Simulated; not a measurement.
**triplet ZnH2O: levels of theory compared**

Aim: a comparison of 6 runs (UB3LYP/6-31G*, U-r2SCAN/aug-cc-pVDZ, UBLYP/aug-cc-pVDZ, USVWN5/aug-cc-pVDZ, UMP2/aug-cc-pVDZ, UCCSD/aug-cc-pVDZ) of triplet ZnH2O. 

The calculation is run with an electronic-structure code.

25 further runs of the same task are left out: 25 set aside as unsound or not needed. Runs told in other sessions of the task aren't counted.

### Step 1. The molecule

ZnH2O: 4 atoms, total charge 0, spin state triplet. As SMILES of the parent species, `[OH][ZnH]`. Geometry: relaxed at PBE0-D4/def2-TZVP. That shape belongs to the parent species and isn't relaxed for this state.

Bond lengths: O1–Zn2 1.774 Å, O1–H3 0.958 Å, Zn2–H4 1.514 Å. Angles: O1–Zn2–H4 176.0°, Zn2–O1–H3 117.8°.

### Step 2. A single-point energy at UB3LYP/6-31G(d) (Cartesian functions) (run 1)

input.yaml

```yaml
basis:
  gaussian:
    orbitals: "6-31G*"
crystal:
  periodic: [false, false, false]
  atoms:
    - {symbol: O, position_ang: [0.383200, -0.976300, 0.546000]}
    - {symbol: Zn, position_ang: [0.072800, 0.593300, -0.221100]}
    - {symbol: H, position_ang: [-0.305200, -1.640400, 0.498600]}
    - {symbol: H, position_ang: [-0.095300, 1.963200, -0.843900]}
magnetization:
  spin_polarized: true
  initial_magnetization: 2
hamiltonian:
  xc: {name: B3LYP}
accuracy: high
output:
  orbitals: {seedname: orbitals}
```

The run is started by

```console
$ dft run input.yaml --threads 1 --pin off --max-ram 2610MiB --events-out events.jsonl --progress --plain --runs-dir runs
```

Log:

```text
Warning: RAYON_NUM_THREADS=1 ignored (pool sized by the plan → 1); use --threads N
Functional definition: B3LYP
  name "B3LYP"
  parameter a0 = 0.2
  parameter ax = 0.72
  parameter ac = 0.81
  exchange = (1 - a0 - ax)*slater_x + ax*b88_x + a0*exact_x
  correlation = (1 - ac)*vwn_rpa_c + ac*lyp_c
996 factors; integrals over basis functions are off by at most 4.2e-9 eV
mean field evaluation 1: about -50474.1303 eV, gradient 5.6e1 eV
mean field evaluation 2: about -50352.7977 eV, gradient 1.5e2 eV
mean field evaluation 4: about -50481.0935 eV, gradient 3.2e1 eV
mean field evaluation 8: about -50485.8153 eV, gradient 3.5e-1 eV
mean field evaluation 16: about -50485.9282 eV, gradient 1.3e-2 eV
mean field evaluation 32: about -50485.9282 eV, gradient 5.3e-5 eV
mean field evaluation 64: about -50485.9072 eV, gradient 1.8e0 eV
mean field -50485.92817595 eV, -1855.3236398750 hartree, gradient 1.9e-8 eV, S^2 2.003822; 8 other end points of the search recorded, 0 dependent functions left out
reference -50485.92820699 eV, -1855.3236410157 hartree; 21, 19 occupied and 34, 36 virtual orbitals, 996 factors
Total energy: -50485.92820699 eV, -1855.3236410157 hartree
```

Run time: 20 s. Hardware: 1 thread of Arm Neoverse V2, shared host; peak memory 0.22 GiB.

### Step 3. The energy at U-r2SCAN/aug-cc-pVDZ (run 2)

input.yaml

```yaml
crystal:
  periodic: [false, false, false]
  atoms:
    - symbol: O
      position_ang: [0.383200, -0.976300, 0.546000]
    - symbol: Zn
      position_ang: [0.072800, 0.593300, -0.221100]
    - symbol: H
      position_ang: [-0.305200, -1.640400, 0.498600]
    - symbol: H
      position_ang: [-0.095300, 1.963200, -0.843900]
basis:
  gaussian:
    orbitals: aug-cc-pVDZ
magnetization:
  spin_polarized: true
  initial_magnetization: 2
accuracy: high
hamiltonian:
  xc: {name: r2SCAN}
output: {orbitals: {seedname: orbitals}}
```

The run is started by

```console
$ dft run input.yaml --threads 1 --pin off --max-ram 2610MiB --events-out events.jsonl --progress --plain --runs-dir runs
```

Log:

```text
Warning: RAYON_NUM_THREADS=1 ignored (pool sized by the plan → 1); use --threads N
Functional definition: r2SCAN
  name "r2SCAN"
  parameter k0 = 0.174
  parameter k1 = 0.065
  parameter a1 = 4.9479
  exchange = r2scan_x(k0 = k0, k1 = k1, a1 = a1)
  correlation = r2scan_c
1976 factors; integrals over basis functions are off by at most 4.1e-9 eV
mean field evaluation 1: about -50477.7770 eV, gradient 7.2e1 eV
mean field evaluation 2: about -50311.3674 eV, gradient 1.9e2 eV
mean field evaluation 4: about -50478.0044 eV, gradient 5.8e1 eV
mean field evaluation 8: about -50493.8891 eV, gradient 2.0e0 eV
mean field evaluation 16: about -50493.9158 eV, gradient 2.0e-2 eV
mean field evaluation 32: about -50493.9253 eV, gradient 1.2e-5 eV
mean field evaluation 64: about -50493.4879 eV, gradient 3.8e0 eV
mean field -50493.92528277 eV, -1855.6175281298 hartree, gradient 5.9e-8 eV, S^2 2.009359; 10 other end points of the search recorded, 0 dependent functions left out
reference -50493.92529902 eV, -1855.6175287273 hartree; 21, 19 occupied and 79, 81 virtual orbitals, 1976 factors
Total energy: -50493.92529902 eV, -1855.6175287273 hartree
```

Wall time 93 s (1 thread of Arm Neoverse V2, shared host); peak memory 0.48 GiB.

### Step 4. A single-point energy at UBLYP/aug-cc-pVDZ (run 3)

input.yaml

```yaml
crystal:
  periodic: [false, false, false]
  atoms:
    - {symbol: O, position_ang: [0.383200, -0.976300, 0.546000]}
    - {symbol: Zn, position_ang: [0.072800, 0.593300, -0.221100]}
    - {symbol: H, position_ang: [-0.305200, -1.640400, 0.498600]}
    - {symbol: H, position_ang: [-0.095300, 1.963200, -0.843900]}
basis:
  gaussian:
    orbitals: aug-cc-pVDZ
magnetization:
  spin_polarized: true
  initial_magnetization: 2
hamiltonian:
  xc: {name: BLYP}
accuracy: high
output:
  orbitals: {seedname: orbitals}
```

The run is started by

```console
$ dft run input.yaml --threads 1 --pin off --max-ram 2610MiB --events-out events.jsonl --progress --plain --runs-dir runs
```

Log:

```text
Warning: RAYON_NUM_THREADS=1 ignored (pool sized by the plan → 1); use --threads N
Functional definition: BLYP
  name "BLYP"
  parameter beta = 0.0042
  parameter a = 0.04918
  parameter b = 0.132
  parameter c = 0.2533
  parameter d = 0.349
  exchange = b88_x(beta = beta)
  correlation = lyp_c(a = a, b = b, c = c, d = d)
1976 factors; integrals over basis functions are off by at most 4.1e-9 eV
mean field evaluation 1: about -50475.8790 eV, gradient 8.7e1 eV
mean field evaluation 2: about -50274.0449 eV, gradient 2.3e2 eV
mean field evaluation 4: about -50466.9675 eV, gradient 8.0e1 eV
mean field evaluation 8: about -50492.8790 eV, gradient 2.7e1 eV
mean field evaluation 16: about -50497.4656 eV, gradient 4.2e-1 eV
mean field evaluation 32: about -50495.3456 eV, gradient 1.2e1 eV
mean field evaluation 64: about -50497.4817 eV, gradient 1.4e-8 eV
mean field -50497.48170835 eV, -1855.7482243593 hartree, gradient 3.7e-8 eV, S^2 2.005166; 8 other end points of the search recorded, 0 dependent functions left out
reference -50497.48175692 eV, -1855.7482261442 hartree; 21, 19 occupied and 79, 81 virtual orbitals, 1976 factors
Total energy: -50497.48175692 eV, -1855.7482261442 hartree
```

Wall time 34 s (1 thread of Arm Neoverse V2, shared host); peak memory 0.35 GiB.

Runs 4 to 5 aren't shown in full; the table further down has their settings and results.

### Step 5. The energy at UCCSD/aug-cc-pVDZ (run 6)

run.yaml

```yaml
crystal:
  periodic: [false, false, false]
  atoms:
    - symbol: O
      position_ang: [0.383200, -0.976300, 0.546000]
    - symbol: Zn
      position_ang: [0.072800, 0.593300, -0.221100]
    - symbol: H
      position_ang: [-0.305200, -1.640400, 0.498600]
    - symbol: H
      position_ang: [-0.095300, 1.963200, -0.843900]
basis:
  gaussian:
    orbitals: aug-cc-pVDZ
correlation:
  method: ccsd
  frozen_orbitals: {H: 0, O: 1, Zn: 5}
magnetization:
  spin_polarized: true
  initial_magnetization: 2
scf:
  omitted_lower_state_checks: [cluster_reference, increment]
accuracy: high
```

The run is started by

```console
$ dft run run.yaml --threads 1 --pin off --max-ram 2610MiB --events-out events.jsonl --progress --plain --runs-dir runs
```

Log:

```text
Warning: RAYON_NUM_THREADS=1 ignored (pool sized by the plan → 1); use --threads N
[... 16 lines left out ...]
6 core orbitals not correlated: weight in the atoms' cores, before any rotation towards them, 1.000 or more for the frozen orbitals, at most 0.000 for the correlated occupied ones
[... 40 lines left out ...]
Total energy: -50463.53847178 eV, -1854.5008334230 hartree
Checks for a lower state left out: cluster_reference, increment
```

It took 3 min on 1 thread of Arm Neoverse V2, shared host; peak memory 1.6 GiB.

### Step 6. Overview of the runs

| run | level | Cartesian functions | frozen core orbitals | energy (Eh) | HOMO energy (eV) | ⟨S²⟩ | wall time |
| --- | --- | --- | --- | --- | --- | --- | --- |
| 1 | UB3LYP/6-31G* (Cartesian functions) | yes | – | -1855.323641 | -2.76 | 2.004 | 20 s |
| 2 | U-r2SCAN/aug-cc-pVDZ | no | – | -1855.617529 | -2.74 | 2.009 | 93 s |
| 3 | UBLYP/aug-cc-pVDZ | no | – | -1855.748226 | -2.45 | 2.005 | 34 s |
| 4 | USVWN5/aug-cc-pVDZ | no | – | -1852.233961 | -2.61 | 2.003 | 17 s |
| 5 | UMP2/aug-cc-pVDZ | no | 6 | -1854.555859 | – | 2.009 | 29 s |
| 6 | UCCSD/aug-cc-pVDZ | no | 6 | -1854.500833 | – | 2.009 | 3 min |

### Step 7. What came out

| quantity | value |
| --- | --- |
| run 6: total energy | -1854.50083 Eh |
| run 6: correlation energy (6 core orbitals frozen) | -790.2 mEh |
| run 6: ⟨S²⟩ of the reference determinant | 2.009 |
| run 6: T1 diagnostic | 0.025 |

In words: Totals of different functionals can't be ranked against each other. All runs together took 6.2 min, the longest 3 min.
